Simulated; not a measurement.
# HfTe2H: the cost of one run

Method: DFT PBE+D3(BJ), scalar-relativistic, plane waves, PAW.

4 further runs of the same task are left out: 4 set aside as unsound or not needed.

## Step 1: The structure to begin with

Symmetry: P-6m2, No. 187, hexagonal system. Conventional cell: a = 3.866 Å, b = 3.866 Å, c = 32.000 Å, α = 90.00°, β = 90.00°, γ = 120.00°. Hf (site symmetry -6m2) has 6 Te at 2.90 Å as nearest neighbours. Te (site symmetry 3m) has 3 Hf at 2.90 Å as nearest neighbours.

Structure file:

```
CELL_PARAMETERS angstrom
3.86552 0.00000 0.00000
-1.93276 3.34764 0.00000
0.00000 0.00000 32.00000
ATOMIC_POSITIONS crystal
Hf 0.00000 0.00000 0.50000
Te 0.33333 0.66667 0.55796
Te 0.33333 0.66667 0.44204
```

This sheet was relaxed beforehand with the same method; its gap on the mesh is 0.24 eV.

## Step 2: Setting up the map

Atoms count from 1 in the order of the input.

H is moved over the surface cell at a fixed height above a rigid substrate; the origin of the map has the adsorbate above Te2; the height is held at 2.50 Å.

- position of H4 along the first surface vector, from above Te2: 6 values from 0.000 to 0.833, periodic
- position of H4 along the second surface vector, from above Te2: 6 values from 0.000 to 0.833, periodic

Nothing else is relaxed. Points are written as (first, second).

The two vectors of the plane (Å): (3.865, 0.000, 0.000); (-1.933, 3.348, 0.000).

## Step 3: Point (0/6, 0/6) of the map's two axes

A dipole layer in the vacuum cancels the field that periodic copies would set up if the slab's two faces differ.

File input.yaml:

```yaml
crystal:
  lattice:
    - [3.8655174098, 0.0, 0.0]
    - [-1.9327587049, 3.3476362757, 0.0]
    - [0.0, 0.0, 20.809125761]
  atoms:
    - { symbol: Hf, position: [0.0, 0.0, 0.281345932] }
    - { symbol: Te, position: [0.3333333333, 0.6666666667, 0.3704685074] }
    - { symbol: Te, position: [0.3333333333, 0.6666666667, 0.1922233565] }
    - { symbol: H, position: [0.3333333333, 0.6666666667, 0.4906081052], spin: 1.0 }
basis:
  ecutwfc: 420
kpoints:
  mp_grid: { grid: [9, 9, 1] }
hamiltonian:
  xc: pbe
  pseudopotentials: { kind: paw, paw: { folder: soft_1 } }
  dispersion: d3bj
scf:
  occupations: { method: gaussian, width: 0.05 }
output:
  forces: true
  eigenvalues: true
  populations: true
magnetization:
  spin_polarized: true
efield:
  axis: 3
  dipole_correction: true
  ramp_width: 0.04
```

Started as:

```
> dft run input.yaml --threads 1 --pin off --max-ram 3072MiB --backend cpu --events-out ev --progress --plain --runs-dir out
```

**Question.** How long does this run take on 1 thread of Arm Neoverse V1, shared host, and how much memory does it need?

About 39 s, with a peak of 0.53 GiB.
